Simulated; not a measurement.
# AlAsH2: the cost of one run

Method: DFT PBE+D3(BJ), scalar-relativistic, plane waves, PAW.

## Step 1: The structure to begin with

It takes space group P3m1 (No. 156, trigonal). Conventional cell: a = 3.919 Å, b = 3.919 Å, c = 23.820 Å, α = 90.00°, β = 90.00°, γ = 120.00°. Al (site symmetry 3m) has 1 H at 1.52 Å as nearest neighbours. As (site symmetry 3m) has 1 H at 1.50 Å as nearest neighbours. H (site symmetry 3m) is surrounded by 1 Al at 1.52 Å. H (site symmetry 3m) is surrounded by 1 As at 1.50 Å.

Coordinates:

```
Al As H
1.0
     3.91920    0.00000    0.00000
    -1.95960    3.39413    0.00000
     0.00000    0.00000   23.82000
Al As H
1 1 2
Direct
  0.33333 0.66667 0.51637
  0.66667 0.33333 0.48279
  0.33333 0.66667 0.58018
  0.66667 0.33333 0.41982
```

Free-standing sheet.

## Step 2: Relaxing the sheet and its cell in the plane

input.yaml reads:

```yaml
crystal:
  lattice:
    - [3.9192, 0.0, 0.0]
    - [-1.9596, 3.39412676, 0.0]
    - [0.0, 0.0, 23.8199999068]
  atoms:
    - { symbol: Al, position: [0.33333333, 0.66666667, 0.5163727955] }
    - { symbol: As, position: [0.66666667, 0.33333333, 0.4827875742] }
    - { symbol: H, position: [0.33333333, 0.66666667, 0.5801847171] }
    - { symbol: H, position: [0.66666667, 0.33333333, 0.4198152829] }
basis:
  ecutwfc: 600.0
  fft_grid_basis: typed
kpoints:
  mp_grid: { grid: [12, 12, 1] }
hamiltonian:
  xc: pbe
  dispersion: d3bj
scf:
  occupations: { method: gaussian, width: 0.05 }
output:
  forces: true
  eigenvalues: true
  stress: true
efield:
  axis: 3
  dipole_correction: true
  ramp_width: 0.04
relax:
  adjacent_minimum: "off"
  f_tol: 0.02
  max_steps: 60
  cell: { fix: [c, alpha, beta], stress_tol: 0.05 }
```

Run with:

```console
$ dft run input.yaml --threads 1 --pin off --max-ram 2211MiB --backend cpu --events-out ev --progress --plain --runs-dir out
```

**Question.** How long does this run take on 1 thread of Intel Xeon 6975P-C (Granite Rapids), shared host, and how much memory does it need?

About 46 s, with a peak of 0.7 GiB.
